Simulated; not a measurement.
# C213N2 defect cell: relaxing the atoms and single point, part 2 of 4

Aim: for C213N2 defect cell, 5 runs in a chain (relaxing the atoms and single point).

DFT PBE, scalar-relativistic, plane waves, PAW, and further levels as typed in the inputs. The steps go on from the part before.

### 3 Excited occupation at ground geometry

It takes the final geometry of step 2.

input.yaml

```yaml
crystal:
  lattice:
    - [10.71, 0.0, 0.0]
    - [0.0, 10.71, 0.0]
    - [0.0, 0.0, 10.71]
  atoms:
    - { symbol: C, position: [0.4093787041, 0.4132101709, 0.4201231624], spin: 0.5 }
    - { symbol: C, position: [0.4093787041, 0.5867898291, 0.2465435042], spin: 0.5 }
    - { symbol: "N", position: [0.5909468059, 0.4091100046, 0.242443338] }
    - { symbol: "N", position: [0.5909468059, 0.5908899954, 0.4242233287] }
    - { symbol: C, position: [0.3335271142, 0.3346556594, 0.3343107211] }
    - { symbol: C, position: [0.3335271142, 0.6653443406, 0.3323559455] }
    - { symbol: C, position: [0.6661548899, 0.333971741, 0.3292362278] }
    - { symbol: C, position: [0.6661548899, 0.666028259, 0.3374304389] }
    - { symbol: C, position: [0.3335271142, 0.5009773878, 0.1679889928] }
    - { symbol: C, position: [0.3335271142, 0.4990226122, 0.4986776739] }
    - { symbol: C, position: [0.6661548899, 0.4959028944, 0.1673050744] }
    - { symbol: C, position: [0.6661548899, 0.5040971056, 0.4993615923] }
    - { symbol: C, position: [0.5036153075, 0.3337846222, 0.1671179556] }
    - { symbol: C, position: [0.4983263596, 0.3362933707, 0.4970399627] }
    - { symbol: C, position: [0.4983263596, 0.6637066293, 0.169626704] }
    - { symbol: C, position: [0.5036153075, 0.6662153778, 0.4995487111] }
    - { symbol: C, position: [0.4177961649, 0.4174032627, 0.0849753775] }
    - { symbol: C, position: [0.4177961649, 0.7483579559, 0.4159300706] }
    - { symbol: C, position: [0.7479937021, 0.4185138531, 0.4148194802] }
    - { symbol: C, position: [0.4177961649, 0.2516420441, 0.250736596] }
    - { symbol: C, position: [0.4177961649, 0.5825967373, 0.5816912892] }
    - { symbol: C, position: [0.7479937021, 0.5814861469, 0.2518471865] }
    - { symbol: C, position: [0.2500043807, 0.4167246427, 0.2500579761] }
    - { symbol: C, position: [0.5823116525, 0.4185063387, 0.5812871566] }
    - { symbol: C, position: [0.5823116525, 0.7479538232, 0.251839672] }
    - { symbol: C, position: [0.2500043807, 0.5832753573, 0.4166086906] }
    - { symbol: C, position: [0.5823116525, 0.2520461768, 0.4148269946] }
    - { symbol: C, position: [0.5823116525, 0.5814936613, 0.0853795101] }
    - { symbol: C, position: [0.1667823956, 0.5, 0.3333333333] }
    - { symbol: C, position: [0.4999160762, 0.167299847, 0.3330890623] }
    - { symbol: C, position: [0.4999160762, 0.499755729, 0.0006331803] }
    - { symbol: C, position: [0.4999160762, 0.500244271, 0.6660334863] }
    - { symbol: C, position: [0.4999160762, 0.832700153, 0.3335776043] }
    - { symbol: C, position: [0.8331572973, 0.5, 0.3333333333] }
    - { symbol: C, position: [0.4168938145, 0.7498323988, 0.0835009345] }
    - { symbol: C, position: [0.7511761287, 0.4163065395, 0.0822822397] }
    - { symbol: C, position: [0.7511761287, 0.7510510937, 0.4170267938] }
    - { symbol: C, position: [0.4168938145, 0.2501676012, 0.5831657322] }
    - { symbol: C, position: [0.7511761287, 0.2489489063, 0.2496398729] }
    - { symbol: C, position: [0.7511761287, 0.5836934605, 0.584384427] }
    - { symbol: C, position: [0.2490443333, 0.4172825322, 0.5839951063] }
    - { symbol: C, position: [0.2490443333, 0.750661773, 0.2506158656] }
    - { symbol: C, position: [0.5835495102, 0.7511081781, 0.5844415114] }
    - { symbol: C, position: [0.2490443333, 0.249338227, 0.4160508011] }
    - { symbol: C, position: [0.2490443333, 0.5827174678, 0.0826715604] }
    - { symbol: C, position: [0.5835495102, 0.2488918219, 0.0822251553] }
    - { symbol: C, position: [0.3341610217, 0.3335038823, 0.0008810392] }
    - { symbol: C, position: [0.3332380446, 0.3335999904, 0.6663931948] }
    - { symbol: C, position: [0.3332380446, 0.6664000096, 0.0002734718] }
    - { symbol: C, position: [0.3341610217, 0.6664961177, 0.6657856274] }
    - { symbol: C, position: [0.6669654018, 0.3329455287, -0.0006174066] }
    - { symbol: C, position: [0.6661982416, 0.3344516005, 0.6653611226] }
    - { symbol: C, position: [0.6661982416, 0.6655483995, 0.0013055441] }
    - { symbol: C, position: [0.6669654018, 0.6670544713, 0.6672840733] }
    - { symbol: C, position: [0.3341610217, 0.1675477059, 0.1668372156] }
    - { symbol: C, position: [0.3332380446, 0.1669401385, 0.4997333429] }
    - { symbol: C, position: [0.3332380446, 0.8330598615, 0.1669333237] }
    - { symbol: C, position: [0.3341610217, 0.8324522941, 0.4998294511] }
    - { symbol: C, position: [0.6669654018, 0.1660492601, 0.166278862] }
    - { symbol: C, position: [0.6661982416, 0.1679722107, 0.4988817328] }
    - { symbol: C, position: [0.6661982416, 0.8320277893, 0.1677849338] }
    - { symbol: C, position: [0.6669654018, 0.8339507399, 0.5003878047] }
    - { symbol: C, position: [0.1667743174, 0.3335487756, 0.166882109] }
    - { symbol: C, position: [0.1664707882, 0.3334208159, 0.4999125175] }
    - { symbol: C, position: [0.1664707882, 0.6665791841, 0.1667541492] }
    - { symbol: C, position: [0.1667743174, 0.6664512244, 0.4997845577] }
    - { symbol: C, position: [0.8339778611, 0.3328719422, 0.1662052755] }
    - { symbol: C, position: [0.8319860075, 0.3341443929, 0.4991889404] }
    - { symbol: C, position: [0.8319860075, 0.6658556071, 0.1674777262] }
    - { symbol: C, position: [0.8339778611, 0.6671280578, 0.5004613912] }
    - { symbol: C, position: [0.0832295305, 0.4167433926, 0.4165899408] }
    - { symbol: C, position: [0.4166817227, 0.0836129452, 0.4165404368] }
    - { symbol: C, position: [0.4166817227, 0.4167928965, 0.7497203882] }
    - { symbol: C, position: [0.7494290598, 0.7492854192, 0.0840479141] }
    - { symbol: C, position: [0.0832295305, 0.5832566074, 0.2500767259] }
    - { symbol: C, position: [0.4166817227, 0.5832071035, 0.9169462785] }
    - { symbol: C, position: [0.4166817227, 0.9163870548, 0.2501262299] }
    - { symbol: C, position: [0.7494290598, 0.2507145808, 0.5826187526] }
    - { symbol: C, position: [0.2503324457, 0.7497589657, 0.5830922991] }
    - { symbol: C, position: [0.5833092813, 0.0832957685, 0.2499133997] }
    - { symbol: C, position: [0.5833092813, 0.4165800664, 0.9166291018] }
    - { symbol: C, position: [0.9167114773, 0.41653058, 0.2498639134] }
    - { symbol: C, position: [0.2503324457, 0.2502410343, 0.0835743676] }
    - { symbol: C, position: [0.5833092813, 0.5834199336, 0.7500375648] }
    - { symbol: C, position: [0.5833092813, 0.9167042315, 0.416753267] }
    - { symbol: C, position: [0.9167114773, 0.58346942, 0.4168027533] }
    - { symbol: C, position: [0.1661958818, 0.1662702913, 0.3334181935] }
    - { symbol: C, position: [0.1661958818, 0.5000848602, -0.0003963754] }
    - { symbol: C, position: [0.1661958818, 0.4999151398, 0.667063042] }
    - { symbol: C, position: [0.1661958818, 0.8337297087, 0.3332484732] }
    - { symbol: C, position: [0.5001991349, 0.1661866296, -0.0004800371] }
    - { symbol: C, position: [0.4997551194, 0.1668918985, 0.6664414348] }
    - { symbol: C, position: [0.4997551194, 0.8331081015, 0.0002252318] }
    - { symbol: C, position: [0.5001991349, 0.8338133704, 0.6671467037] }
    - { symbol: C, position: [0.8336781676, 0.1662931552, 0.3330338341] }
    - { symbol: C, position: [0.8336781676, 0.4997005007, -0.0003735114] }
    - { symbol: C, position: [0.8336781676, 0.5002994993, 0.6670401781] }
    - { symbol: C, position: [0.8336781676, 0.8337068448, 0.3336328326] }
    - { symbol: C, position: [0.0832551696, 0.4165724984, 0.0832017067] }
    - { symbol: C, position: [0.0832551696, 0.7501316266, 0.4167608349] }
    - { symbol: C, position: [0.4168311047, 0.0833487053, 0.0833752197] }
    - { symbol: C, position: [0.4168311047, 0.7499581137, 0.749984628] }
    - { symbol: C, position: [0.7498278166, 0.083661006, 0.4164262524] }
    - { symbol: C, position: [0.7498278166, 0.4169070809, 0.7496723273] }
    - { symbol: C, position: [0.0832551696, 0.2498683734, 0.2499058318] }
    - { symbol: C, position: [0.0832551696, 0.5834275016, 0.5834649599] }
    - { symbol: C, position: [0.4168311047, 0.2500418863, 0.9166820387] }
    - { symbol: C, position: [0.4168311047, 0.9166512947, 0.583291447] }
    - { symbol: C, position: [0.7498278166, 0.5830929191, 0.9169943394] }
    - { symbol: C, position: [0.7498278166, 0.916338994, 0.2502404142] }
    - { symbol: C, position: [0.2503099163, 0.0835954655, 0.250096146] }
    - { symbol: C, position: [0.2503099163, 0.4167628126, 0.9169287988] }
    - { symbol: C, position: [0.5831258541, 0.083994179, 0.5828382815] }
    - { symbol: C, position: [0.5831258541, 0.7495049481, 0.9173275123] }
    - { symbol: C, position: [0.9162437383, 0.4169919423, 0.5830038877] }
    - { symbol: C, position: [0.9162437383, 0.7496705544, 0.2503252757] }
    - { symbol: C, position: [0.2503099163, 0.5832371874, 0.7497378678] }
    - { symbol: C, position: [0.2503099163, 0.9164045345, 0.4165705207] }
    - { symbol: C, position: [0.5831258541, 0.2504950519, 0.7493391544] }
    - { symbol: C, position: [0.5831258541, 0.916005821, 0.0838283852] }
    - { symbol: C, position: [0.9162437383, 0.2503294456, 0.416341391] }
    - { symbol: C, position: [0.9162437383, 0.5830080577, 0.083662779] }
    - { symbol: C, position: [-7.3585e-05, 0.3333991942, 0.3332566094] }
    - { symbol: C, position: [-7.3585e-05, 0.6666008058, 0.3334100572] }
    - { symbol: C, position: [0.3335385322, 0.0, 0.3333333333] }
    - { symbol: C, position: [0.6665181818, 0.0, 0.3333333333] }
    - { symbol: C, position: [-7.3585e-05, 0.4999232761, 0.1667325275] }
    - { symbol: C, position: [-7.3585e-05, 0.5000767239, 0.4999341392] }
    - { symbol: C, position: [0.3335385322, 0.5, 0.8333333333] }
    - { symbol: C, position: [0.6665181818, 0.5, 0.8333333333] }
    - { symbol: C, position: [0.4999769161, -0.0002463298, 0.166847205] }
    - { symbol: C, position: [0.4999769161, 0.0002463298, 0.4998194616] }
    - { symbol: C, position: [0.4999769161, 0.3335138717, 0.8330870035] }
    - { symbol: C, position: [0.4999769161, 0.6664861283, 0.8335796631] }
    - { symbol: C, position: [0.0831765346, 0.7498461683, 0.083487165] }
    - { symbol: C, position: [0.7500950282, 0.0828763201, 0.0831767924] }
    - { symbol: C, position: [0.7500950282, 0.7501565409, 0.7504570133] }
    - { symbol: C, position: [0.0831765346, 0.2501538317, 0.5831795017] }
    - { symbol: C, position: [0.7500950282, 0.2498434591, 0.9162096534] }
    - { symbol: C, position: [0.7500950282, 0.9171236799, 0.5834898742] }
    - { symbol: C, position: [0.2501030605, 0.0834295671, 0.5832078397] }
    - { symbol: C, position: [0.2501030605, 0.7498745063, 0.9167629004] }
    - { symbol: C, position: [0.9169760006, 0.7503061675, 0.5836395008] }
    - { symbol: C, position: [0.2501030605, 0.2501254937, 0.7499037663] }
    - { symbol: C, position: [0.2501030605, 0.9165704329, 0.083458827] }
    - { symbol: C, position: [0.9169760006, 0.2496938325, 0.0830271658] }
    - { symbol: C, position: [0.1669280974, 0.1667323464, 6.56798e-05] }
    - { symbol: C, position: [0.1667128292, 0.1668020719, 0.6665312614] }
    - { symbol: C, position: [0.1667128292, 0.8331979281, 0.0001354052] }
    - { symbol: C, position: [0.1669280974, 0.8332676536, 0.6666009869] }
    - { symbol: C, position: [0.8333897279, 0.1664514252, -0.0002152415] }
    - { symbol: C, position: [0.8330680664, 0.1670529454, 0.666280388] }
    - { symbol: C, position: [0.8330680664, 0.8329470546, 0.0003862787] }
    - { symbol: C, position: [0.8333897279, 0.8335485748, 0.6668819082] }
    - { symbol: C, position: [0.0830693695, 0.0831416375, 0.4164879033] }
    - { symbol: C, position: [0.0830693695, 0.4168454301, 0.7501916958] }
    - { symbol: C, position: [0.4167764944, 0.083360254, 0.7499730793] }
    - { symbol: C, position: [0.0830693695, 0.5831545699, 0.9164749709] }
    - { symbol: C, position: [0.0830693695, 0.9168583625, 0.2501787634] }
    - { symbol: C, position: [0.4167764944, 0.916639746, 0.9166935873] }
    - { symbol: C, position: [0.583301582, 0.0830676019, 0.9164009352] }
    - { symbol: C, position: [0.9167808882, 0.0830238248, 0.2499486668] }
    - { symbol: C, position: [0.9167808882, 0.4166153334, 0.9163571581] }
    - { symbol: C, position: [0.583301582, 0.9169323981, 0.7502657314] }
    - { symbol: C, position: [0.9167808882, 0.5833846666, 0.7503095086] }
    - { symbol: C, position: [0.9167808882, 0.9169761752, 0.4167179999] }
    - { symbol: C, position: [0.0001109997, 0.3332077776, -0.0001888349] }
    - { symbol: C, position: [-0.0002418961, 0.3333953398, 0.6664271607] }
    - { symbol: C, position: [-0.0002418961, 0.6666046602, 0.000239506] }
    - { symbol: C, position: [0.0001109997, 0.6667922224, 0.6668555016] }
    - { symbol: C, position: [0.3333794889, -2.7249e-05, 9.73535e-05] }
    - { symbol: C, position: [0.3333794889, 2.7249e-05, 0.6665693132] }
    - { symbol: C, position: [0.6666459624, -0.0004517762, 0.0001615934] }
    - { symbol: C, position: [0.6666459624, 0.0004517762, 0.6665050732] }
    - { symbol: C, position: [0.0001109997, 0.1664778318, 0.1665411109] }
    - { symbol: C, position: [-0.0002418961, 0.1669061726, 0.4999379935] }
    - { symbol: C, position: [-0.0002418961, 0.8330938274, 0.1667286732] }
    - { symbol: C, position: [0.0001109997, 0.8335221682, 0.5001255558] }
    - { symbol: C, position: [0.3333794889, 0.1667640202, 0.8333060843] }
    - { symbol: C, position: [0.3333794889, 0.8332359798, 0.8333605824] }
    - { symbol: C, position: [0.6666459624, 0.1668282601, 0.8328815572] }
    - { symbol: C, position: [0.6666459624, 0.8331717399, 0.8337851095] }
    - { symbol: C, position: [0.1668615951, 7.82447e-05, 0.1666627955] }
    - { symbol: C, position: [0.1668615951, -7.82447e-05, 0.5000038712] }
    - { symbol: C, position: [0.1668615951, 0.3333294621, 0.833411578] }
    - { symbol: C, position: [0.1668615951, 0.6666705379, 0.8332550887] }
    - { symbol: C, position: [0.8332415931, -0.0003628948, 0.1666578229] }
    - { symbol: C, position: [0.8332415931, 0.0003628948, 0.5000088437] }
    - { symbol: C, position: [0.8332415931, 0.3333244896, 0.8329704385] }
    - { symbol: C, position: [0.8332415931, 0.6666755104, 0.8336962282] }
    - { symbol: C, position: [0.08351928, 0.0832785819, 0.0833365389] }
    - { symbol: C, position: [0.08351928, 0.7499967944, 0.7500547514] }
    - { symbol: C, position: [0.7499077587, 0.0835723094, 0.749761024] }
    - { symbol: C, position: [0.08351928, 0.2500032056, 0.9166119153] }
    - { symbol: C, position: [0.08351928, 0.9167214181, 0.5833301277] }
    - { symbol: C, position: [0.7499077587, 0.9164276906, 0.9169056427] }
    - { symbol: C, position: [0.2501289357, 0.0833602092, 0.9166935426] }
    - { symbol: C, position: [0.9165396372, 0.0836187427, 0.5832095301] }
    - { symbol: C, position: [0.9165396372, 0.7498761968, 0.916952076] }
    - { symbol: C, position: [0.2501289357, 0.9166397908, 0.7499731241] }
    - { symbol: C, position: [0.9165396372, 0.2501238032, 0.7497145907] }
    - { symbol: C, position: [0.9165396372, 0.9163812573, 0.0834571366] }
    - { symbol: C, position: [-0.0001108585, 0.0, 0.3333333333] }
    - { symbol: C, position: [-0.0001108585, 0.5, 0.8333333333] }
    - { symbol: C, position: [0.4999987402, 0.0, 0.8333333333] }
    - { symbol: C, position: [0.083409295, 0.0834134112, 0.7499199222] }
    - { symbol: C, position: [0.083409295, 0.9165865888, 0.9167467445] }
    - { symbol: C, position: [0.9167227327, 0.0832420716, 0.916575405] }
    - { symbol: C, position: [0.9167227327, 0.9167579284, 0.7500912617] }
    - { symbol: C, position: [4.01491e-05, -0.000138563, 3.30788e-05] }
    - { symbol: C, position: [4.01491e-05, 0.000138563, 0.6666335878] }
    - { symbol: C, position: [4.01491e-05, 0.1666997455, 0.8331947703] }
    - { symbol: C, position: [4.01491e-05, 0.8333002545, 0.8334718964] }
    - { symbol: C, position: [0.1667557577, 0.0, 0.8333333333] }
    - { symbol: C, position: [0.8332845004, 0.0, 0.8333333333] }
magnetization:
  spin_polarized: true
total_charge: -1
scf:
  occupations: { method: explicit, values: { up: [[1, 1]], down: [[0, 1]] } }
  n_extra_bands: 6
output:
  forces: true
  stress: false
  eigenvalues: true
kpoints:
  mp_grid: { grid: [1, 1, 1] }
hamiltonian:
  xc: pbe
```

On the command line:

```bash
$ dft run input.yaml --threads 8 --pin off --max-ram 24576MiB --backend cpu --events-out ev --progress --plain --runs-dir out
```

Output, shortened:

```text
Warning: RAYON_NUM_THREADS=8 ignored (pool sized by the plan → 8); use --threads N
scf.n_extra_bands = 6 over 432 filled bands (N_el = 863.0): the run solves 438 bands
[...]
Pseudopotentials: kind: paw
Pseudopotential: C, paw, valence charge 4, recommended cutoff 420 eV (normal), C.paw
Pseudopotential: N, paw, valence charge 5, recommended cutoff 420 eV (normal), N.paw
Functional definition: PBE
[...]
Crystal: 215 atoms, lattice volume = 1228.481 Å³
[...]
--- Forces (eV/Å), atoms counted from 1 ---
  atom   1  C      0.59538321    -1.59063753     1.59063753
  atom   2  C      0.59538321     1.59063753    -1.59063753
  atom   3  N     -0.51627180     0.12547787     0.12547787
  atom   4  N     -0.51627180    -0.12547787    -0.12547787
  atom   5  C      0.30032722     0.22141684    -0.16013101
  atom   6  C      0.30032722    -0.22141684     0.16013101
  atom   7  C     -0.03651211    -0.02803894     0.18129187
  atom   8  C     -0.03651211     0.02803894    -0.18129187
[...]
--- Band table (eV) ---
[...]
```

Wall time 19 s (8 threads of Intel Xeon 6975P-C (Granite Rapids), shared host); peak memory 3.6 GiB.

### 4 Excited occupation, relaxed

It takes the final geometry of step 2.

Changes to input.yaml since step 3:

```diff
@@ -235 +235,4 @@
   xc: pbe
+relax:
+  f_tol: 0.02
+  max_steps: 60
```

On the command line:

```bash
$ dft run input.yaml --threads 8 --pin off --max-ram 24576MiB --backend cpu --events-out ev --progress --plain --runs-dir out
```

Output, shortened:

```text
Warning: RAYON_NUM_THREADS=8 ignored (pool sized by the plan → 8); use --threads N
scf.n_extra_bands = 6 over 432 filled bands (N_el = 863.0): the run solves 438 bands
[...]
Pseudopotentials: kind: paw
Pseudopotential: C, paw, valence charge 4, recommended cutoff 420 eV (normal), C.paw
Pseudopotential: N, paw, valence charge 5, recommended cutoff 420 eV (normal), N.paw
Functional definition: PBE
[...]
Crystal: 215 atoms, lattice volume = 1228.481 Å³
[...]
    - { symbol: C, position: [5.675034309828986e-5, -2.927318306326595e-5, 5.4171574569417835e-5] }
    - { symbol: C, position: [5.675034309828986e-5, 2.9273183063292734e-5, 0.6666124950920973] }
    - { symbol: C, position: [5.675034309828986e-5, 0.16672083824123607, 0.8333040601502703] }
    - { symbol: C, position: [5.675034309828986e-5, 0.833279161758764, 0.8333626065163968] }
    - { symbol: C, position: [0.16670009957005227, -7.651308406782989e-23, 0.8333333333333334] }
    - { symbol: C, position: [0.8333638050347483, -7.651308406789732e-23, 0.8333333333333334] }
```

Run time: 56 s. Hardware: 8 threads of Intel Xeon 6975P-C (Granite Rapids), shared host; peak memory 3.6 GiB.

Relaxation path:

```
step  energy from step 1 (eV/cell)  largest force component (eV/Å)
   1                        0.0000                          1.5907
   2                       -0.2197                          0.4867
   3                       -0.2412                          0.2081
   4                       -0.2446                          0.0323
   5                       -0.2448                          0.0067
```

Step 1 is the start.

(Continued in part 3 of 4.)
